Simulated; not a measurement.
# IrO: magnetic states, part 4 of 4

The task, for IrO: relax the cell, then find which magnetic order is lowest.

DFT PBE, scalar-relativistic, plane waves, PAW for the base; runs at other levels say so in their headings and inputs. Earlier steps stand in the parts before. Steps at another level of theory say so in their titles or inputs.

**10. Start: large parallel starting moments, with U = 4 eV**

Contents of input.yaml:

```yaml
crystal:
  lattice:
    - [3.2230464679, 0.0, 0.0]
    - [-1.611523234, 2.7912401188, 0.0]
    - [0.0, 0.0, 5.3388651847]
  atoms:
    - { symbol: Ir, position: [0.0, 0.0, 0.0], spin: 2.5 }
    - { symbol: Ir, position: [0.0, 0.0, 0.5], spin: 2.5 }
    - { symbol: O, position: [0.3333333333, 0.6666666667, 0.25] }
    - { symbol: O, position: [0.6666666667, 0.3333333333, 0.75] }
basis:
  ecutwfc: 420
kpoints:
  mp_grid: { grid: [18, 18, 8] }
hamiltonian:
  xc: pbe
  hubbard: { sites: [{ species: Ir, l: d, u_eff: 4.0 }] }
scf:
  occupations: { method: gaussian, width: 0.05 }
output:
  forces: true
  stress: true
  eigenvalues: true
  populations: true
magnetization:
  spin_polarized: true
```

Run with:

```bash
> dft run input.yaml --threads 1 --pin off --max-ram 2560MiB --backend cpu --events-out ev --progress --plain --runs-dir out
```

What it wrote:

```text
Warning: RAYON_NUM_THREADS=1 ignored (pool sized by the plan → 1); use --threads N
Ir: projections on atomic orbitals take those of the free atom [Kr 4d10 4f14] 5s2 5p6 5d7 6s2, of charge +0.00 (hamiltonian.pseudopotentials.projection_atoms); the dataset's partial waves leave at most 8.4e-5 of an orbital's norm unspanned inside its sphere
O: projections on atomic orbitals take those of the free atom [He] 2s2 2p4, of charge +0.00 (hamiltonian.pseudopotentials.projection_atoms); the dataset's partial waves leave at most 1.9e-8 of an orbital's norm unspanned inside its sphere
Engine: dft, x86_64-unknown-linux-gnu
Pseudopotentials: kind: paw
Pseudopotential: Ir, paw, valence charge 17, recommended cutoff 420 eV (normal), Ir.paw
Pseudopotential: O, paw, valence charge 6, recommended cutoff 420 eV (normal), O.paw
Functional definition: PBE
  parameter kappa = 0.804
  parameter beta = 0.06672455060314922
  exchange = pbe_x(kappa = kappa, mu = beta*pi^2/3)
  correlation = pbe_c(beta = beta)
Crystal: 4 atoms, lattice volume = 48.030 Å³
Basis set: ecut = 420 eV, 953 PW (Γ), exchange–correlation on 48×48×72 points (8 copies of the dense FFT grid, shifted against one another)
Bands: 31, of which v1, the nominal top of the filled ones, is band 23 counted from 1 (22 counted from 0)
Symmetry: 24 space group operations
Space group: P63/mmc (ITA 194), of the structure as read, at distance tolerance 3.6e-5 Å
Magnetic group: BNS 194.263 (UNI 1493), of the structure as read, at distance tolerance 3.6e-5 Å
k-points: 185 of 2592
Non-local potential: Ir, projectors of the file, l = 0: 3, l = 1: 2, l = 2: 2, l = 3: 1
Non-local potential: O, projectors of the file, l = 0: 2, l = 1: 2, l = 2: 1
PAW form: soft (Blöchl's): semilocal exchange-correlation on the pseudo side does not see the compensation charge
PAW one-centre angular grid: Ir, 590 points (default); XC on 64 Gauss nodes
PAW one-centre angular grid: O, 110 points (default); XC on 64 Gauss nodes
Initial density: superposition of atomic densities (chi_scale 0.1, normalization cell, long waves kept (reshape's long-wave potential 0.00 eV rms))
Starting moments: Σ|m| = 5 μB on 2 of 4 sites
Initial wavefunctions: pseudopotential atomic-orbital guess
Functional: x = pbe(κ = 0.804, μ = 0.2195149727645171), c = pbe(β = 0.06672455060314922)
SCF iter   1: F=—  HF=-24991.566967 eV  |F-HF|=—  |Δ(HF+E_count)|=         —  Δρ=1.32e-1 (↑6.76e-2 ↓1.32e-1)  dr2=1.38e1  dr2_m=1.96e0  M=2.921 μB ∫|m|=2.921 μB  β_m=0.30  ethr=3.10e-3  ⟨swp⟩=5.7  Hψ=42306  notcnv=0
preconditioner: auto → Kerker (q_TF=auto, 2.709 Å⁻¹)  [metal: Δε(μ)=0.008 eV  Ē_g=11.529 eV  σ=0.050 eV  W_gap=0.09  n_scr=22 (ndim 8)  ℏωp=29.3 eV  f_vac=0.000  D(μ)=3.00/eV (n_scr^D=34)]
spin=Collinear: Kerker preconditioning applied to the charge; magnetization (m = ρ↑ − ρ↓) channel mixes plain (no charge-response kernel on spin).
SCF iter   2: F=—  HF=-24990.598963 eV  |F-HF|=—  |Δ(HF+E_count)|=   9.68e-1  Δρ=6.80e-2 (↑3.25e-2 ↓6.80e-2)  dr2=1.34e0  dr2_m=7.93e-1  M=3.478 μB ∫|m|=3.479 μB  β_m=0.30  ethr=3.10e-3  ⟨swp⟩=2.4  Hψ=21826  notcnv=0  defer=902
SCF iter   3: F=—  HF=-24991.204661 eV  |F-HF|=—  |Δ(HF+E_count)|=   6.06e-1  Δρ=4.91e-2 (↑2.78e-2 ↓4.91e-2)  dr2=3.87e-1  dr2_m=4.59e-1  M=3.440 μB ∫|m|=3.442 μB  β_m=0.30  ethr=2.91e-3  ⟨swp⟩=2.0  Hψ=14364  notcnv=0  defer=877
SCF iter   4: F=—  HF=-24991.731525 eV  |F-HF|=—  |Δ(HF+E_count)|=   5.27e-1  Δρ=3.12e-2 (↑3.12e-2 ↓1.96e-2)  dr2=8.83e-2  dr2_m=2.72e-1  M=3.371 μB ∫|m|=3.377 μB  β_m=0.30  ethr=8.42e-4  ⟨swp⟩=2.0  Hψ=19487  notcnv=0  defer=869
SCF iter   5: F=—  HF=-24992.054186 eV  |F-HF|=—  |Δ(HF+E_count)|=   3.23e-1  Δρ=2.14e-2 (↑1.86e-2 ↓2.14e-2)  dr2=1.79e-2  dr2_m=1.65e-1  M=3.226 μB ∫|m|=3.242 μB  β_m=0.30  ethr=1.92e-4  ⟨swp⟩=2.6  Hψ=20331  notcnv=0  defer=853
SCF iter   6: F=—  HF=-24992.262479 eV  |F-HF|=—  |Δ(HF+E_count)|=   2.08e-1  Δρ=1.57e-2 (↑1.57e-2 ↓1.38e-2)  dr2=3.52e-3  dr2_m=9.42e-2  M=3.189 μB ∫|m|=3.214 μB  β_m=0.30  ethr=3.89e-5  ⟨swp⟩=2.9  Hψ=21436  notcnv=0  defer=831
Mixer restart at iter 6: flushing history
spin-set hold released at iteration 6 (site moments contracting): the magnetisation degrees of freedom join the quasi-Newton model from the next iteration; the mixer history was flushed
SCF iter   7: F=—  HF=-24992.377327 eV  |F-HF|=—  |Δ(HF+E_count)|=   1.15e-1  Δρ=1.12e-2 (↑1.12e-2 ↓1.04e-2)  dr2=2.15e-3  dr2_m=5.07e-2  M=3.187 μB ∫|m|=3.218 μB  β_m=0.65  ethr=7.65e-6  ⟨swp⟩=2.4  Hψ=20407  notcnv=0  defer=829
SCF iter   8: F=—  HF=-24992.518294 eV  |F-HF|=—  |Δ(HF+E_count)|=   1.41e-1  Δρ=3.99e-3 (↑3.99e-3 ↓2.66e-3)  dr2=8.40e-3  dr2_m=2.23e-3  M=3.108 μB ∫|m|=3.179 μB  β_m=0.59  ethr=4.67e-6  ⟨swp⟩=2.7  Hψ=22675  notcnv=0  defer=829
SCF iter   9: F=—  HF=-24992.518889 eV  |F-HF|=—  |Δ(HF+E_count)|=   5.95e-4  Δρ=2.11e-3 (↑1.78e-3 ↓2.11e-3)  dr2=5.69e-4  dr2_m=1.26e-3  M=3.092 μB ∫|m|=3.173 μB  β_m=0.80  ethr=4.67e-6  ⟨swp⟩=2.0  Hψ=19078  notcnv=0  defer=807
[... 43 lines left out ...]
SCF iter  52: F=—  HF=-24992.570154 eV  |F-HF|=—  |Δ(HF+E_count)|=   4.26e-3  Δρ=9.46e-3 (↑7.77e-3 ↓9.46e-3)  dr2=8.43e-3  dr2_m=2.55e-2  M=2.695 μB ∫|m|=2.931 μB  β_m=0.39  ethr=5.15e-7  ⟨swp⟩=1.0  Hψ=11582  notcnv=0  defer=802
Mixer restart at iter 52: flushing history
SCF iter  53: F=—  HF=-24989.833579 eV  |F-HF|=—  |Δ(HF+E_count)|=         —  Δρ=1.97e-3 (↑5.85e-4 ↓1.97e-3)  dr2=1.43e-3  dr2_m=6.43e-4  M=2.692 μB ∫|m|=2.861 μB  β_m=1.00  ethr=5.15e-7  ⟨swp⟩=3.0  Hψ=25233  notcnv=0  defer=803
Mixer restart at iter 53: flushing history
SCF iter  54: F=—  HF=-24992.535258 eV  |F-HF|=—  |Δ(HF+E_count)|=    2.70e0  Δρ=2.18e-3 (↑1.16e-3 ↓2.18e-3)  dr2=5.45e-4  dr2_m=1.07e-3  M=2.697 μB ∫|m|=2.920 μB  β_m=0.51  ethr=1.09e-4  ⟨swp⟩=1.5  Hψ=14281  notcnv=0  defer=809
SCF iter  55: F=—  HF=-24992.535024 eV  |F-HF|=—  |Δ(HF+E_count)|=   2.34e-4  Δρ=1.16e-3 (↑7.54e-4 ↓1.16e-3)  dr2=8.37e-5  dr2_m=3.78e-4  M=2.696 μB ∫|m|=2.926 μB  β_m=0.76  ethr=1.19e-6  ⟨swp⟩=2.1  Hψ=17567  notcnv=0  defer=806
SCF iter  56: F=—  HF=-24992.534987 eV  |F-HF|=—  |Δ(HF+E_count)|=   3.66e-5  Δρ=1.26e-4 (↑1.13e-4 ↓1.26e-4)  dr2=2.21e-6  dr2_m=5.79e-6  M=2.694 μB ∫|m|=2.933 μB  β_m=0.84  ethr=1.82e-7  ⟨swp⟩=2.0  Hψ=16923  notcnv=0  defer=803
SCF iter  57: F=—  HF=-24992.534993 eV  |F-HF|=—  |Δ(HF+E_count)|=   5.49e-6  Δρ=2.72e-5 (↑2.72e-5 ↓2.19e-5)  dr2=6.11e-7  dr2_m=1.20e-7  M=2.694 μB ∫|m|=2.934 μB  β_m=0.92  ethr=4.81e-9  ⟨swp⟩=2.0  Hψ=17992  notcnv=0  defer=803
SCF iter  58: F=—  HF=-24992.534993 eV  |F-HF|=—  |Δ(HF+E_count)|=   3.96e-7  Δρ=6.62e-6 (↑5.00e-6 ↓6.62e-6)  dr2=5.19e-8  dr2_m=2.08e-9  M=2.694 μB ∫|m|=2.934 μB  β_m=0.96  ethr=1.33e-9  ⟨swp⟩=2.0  Hψ=16598  notcnv=0  defer=803
SCF iter  59: F=-24992.534993 eV  HF=-24992.534993 eV  |F-HF|=1.22e-8  |Δ(HF+E_count)|=  3.67e-10  Δρ=3.04e-6 (↑3.04e-6 ↓2.74e-6)  dr2=1.63e-8  dr2_m=2.41e-10  M=2.694 μB ∫|m|=2.934 μB  ethr=1.13e-10  ⟨swp⟩=7.4  Hψ=44236  notcnv=0
SCF 1 converged in 59 iterations: F = -24992.534993 eV  dr2 = 1.63e-8
an SCF from ferromagnetic starting moments (4.00, 4.00, 0.00, 0.00 Bohr magnetons, atom by atom) cannot be judged, so that it is not known whether that order lies lower: memory limit exceeded: the `scf loop` phase needs 2.62 GiB against the run's memory maximum of 2.50 GiB. To set out from that order, type those moments (crystal.atoms[].spin; where shells were raised to Hund's moment, beside crystal.symmetry.detect: false) under scf.lower_state_search: light
SCF converged after 59 iterations
Magnetization: 2.6941 μB (24.3471 up, 21.6529 down)
Absolute magnetization: 2.9394 μB (∫|ρ↑−ρ↓|, with the PAW one-centre terms)
Spin contamination: 0.1127 ħ² per cell (⟨S²⟩ above its minimum at these occupations)
Per-site moments (μB) at R_I (Å): [(1.082020371344969, 0.9446289421031372), (1.082020371344969, 0.9446289421031372), (-0.04583337865218692, 0.9446289421031372), (-0.04583337865218713, 0.9446289421031372)]
Free energy (F): -24992.534993 eV
Harris-Foulkes:  -24992.534993 eV  (|F-HF|=1.22e-8)
Internal energy: -24992.533223 eV  (E = F + TS)
E sigma→0 (E₀):  -24992.534108 eV
Entropy (-TS):   -0.001771 eV (-0.443 meV/atom)
Fermi energy:    16.982344 eV
--- Per-component energies (eV) ---
  E_band       = -355.660846
  E_kinetic    = 1599.936046
  E_local      = -3282.562399  (includes V_loc(G=0)·N_el)
  E_nonlocal   = 247.486427
  E_hartree    = 1211.309558
  E_xc         = -679.302418
  E_vxc        = -782.643980  (∫ρ·V_xc dr)
  E_hubbard    = 3.539872  (on-site DFT+U / exact-exchange correction)
  E_vhub       = -23.534413  (the Hubbard potential's part of the band-sum identity)
  E_paw        = -18764.253690  (= ΣΔE_a)
  E_vpaw       = -536.963565  (= ΣTr[D̂ρ^β])
  E_aug_tail   = 0.004895  (compensation charges beyond the density's cutoff)
  E_ewald      = -5328.691513
  E_smearing   = -0.001771  (= −TS)
  E_closure    = -0.000000  (closes the sum)
  Σ components = -24992.534993   (vs F -24992.534993, Δ=0.00e0)
--- Forces (eV/Å), atoms counted from 1 ---
  atom   1  Ir     0.00000000     0.00000000     0.00000000
  atom   2  Ir     0.00000000     0.00000000     0.00000000
  atom   3  O     -0.00000000     0.00000000     0.00000000
  atom   4  O      0.00000000    -0.00000000     0.00000000
  max |Σ_I F_I| component: 1.79e-29 eV/Å
--- Stress (GPa, compression-positive) ---
        5.389149       0.000000       0.000000
       -0.000000       5.389149       0.000000
        0.000000       0.000000      13.270379
  P = ⅓ Tr σ = 8.0162 GPa (80.162 kbar)
--- Band table (eV; the first three rows and the last of 370) ---
  k-point 0 ↑: bands = ["-74.8215", "-74.8011", "-32.2855", "-31.7737", "-31.7542", "-31.7542", "-31.7039", "-31.7039", "-3.1677", "-2.1472", "8.1372", "9.6723", "9.6723", "10.0424", "12.5077", "12.5077", "13.0284", "13.1167", "13.1167", "13.1588", "13.1588", "15.3544", "15.3544", "15.4237", "16.9679", "18.2158", "18.2158", "21.3557", "24.5194", "29.7341", "29.7341"]
  k-point 1 ↑: bands = ["-74.8202", "-74.8010", "-32.2677", "-31.7945", "-31.7523", "-31.7523", "-31.7059", "-31.7059", "-3.1316", "-2.1898", "8.2378", "9.7393", "9.7393", "10.1274", "12.4878", "12.4878", "12.5679", "12.5679", "12.7542", "13.6645", "13.6645", "15.4041", "15.4041", "15.8127", "16.5835", "18.1160", "18.1160", "21.0339", "24.8995", "29.9738", "29.9738"]
  k-point 2 ↑: bands = ["-74.8166", "-74.8014", "-32.2159", "-31.8533", "-31.7470", "-31.7470", "-31.7115", "-31.7115", "-3.0279", "-2.3089", "8.5326", "9.9379", "9.9379", "10.2536", "11.8341", "11.8341", "12.3854", "12.7433", "12.7433", "13.8523", "13.8523", "15.6316", "15.6772", "15.6772", "16.6463", "17.8267", "17.8267", "20.3452", "25.6789", "30.0759", "30.6558"]
  k-point 184 ↓: bands = ["-74.1027", "-74.1027", "-31.0827", "-31.0827", "-30.9398", "-30.9398", "-30.9379", "-30.9379", "-2.2260", "-2.2260", "9.7422", "9.7422", "10.5907", "10.5907", "11.3129", "11.3129", "13.8931", "13.8931", "15.0581", "15.0581", "15.7032", "15.7032", "18.6960", "18.6960", "20.9708", "20.9708", "23.1172", "23.1172", "25.6560", "25.6560", "26.7219"]
Occupation matrices written to <dir>
--- Löwdin populations: 4 sites ---
  site symbol       q [e]    m [muB]
     0     Ir     16.1983     1.3882
     1     Ir     16.1983     1.3882
     2      O      6.7060    -0.0521
     3      O      6.7060    -0.0521
  spilling = 0.004157 (of n_electrons = 46.000000)
```

Run time: 84 s. Hardware: 1 thread of Intel Xeon 6975P-C (Granite Rapids), shared host; peak memory 0.97 GiB.

Read-out: -6248.1335 eV/atom at zero smearing, pressure 8.02 GPa and no gap on the mesh. Site moments in spheres: Ir +1.08 (×2) μB; cell moment 2.69 μB. The log warns that the count of filled bands differs between k-points.

**11. The magnetic starts in order of energy with U = 4 eV**

All runs keep the base geometry. Energies are extrapolated to zero smearing. The moments by site are integrated in spheres around the atoms, sized by the neighbour distance.

```csv
start,ends,energy above the lowest (meV/atom),site moments (μB),gap on the mesh (eV),pressure (GPa),CPU time
large parallel starting moments,ferromagnetic,0.00,Ir +1.08 (×2),metal,8.0,85 s
no spin,non-magnetic (imposed),200,none,metal,3.8,12 s
```

**12. Summary of results**

This closing draws on all 4 parts. Changes of volume or cell count from the first structure of part 1.

```
                                                               quantity                                                                       value
                                                           relaxed cell  a = 3.223 Å, b = 3.223 Å, c = 5.339 Å, α = 90.00°, β = 90.00°, γ = 120.00°
                                                   space group (0.01 Å)                                                          P6_3/mmc (No. 194)
                                                                 volume                                                               12.01 Å³/atom
formation energy (elements from runs with the same settings, not shown)                                                               +0.85 eV/atom
                                                         magnetic state                                   non-magnetic from all starts in the table
                          large parallel starting moments with U = 1 eV                                                   stopped at the time limit
                                             lowest state with U = 4 eV                              ferromagnetic; moments Ir +1.08 (×2) μB; metal
```

In words: The volume changed by +44 %, so the start was far from this level's equilibrium or the structure changed its character. Lowest with U = 4 eV: the ferromagnetic state (site moments Ir +1.08 (×2) μB); the best non-magnetic state lies 200 meV/atom higher. Only these starts were tried, so a lower state is not ruled out. Other magnetic orders or occupations could lie lower; they were not searched in full. Spin-orbit coupling is left out for Ir. 
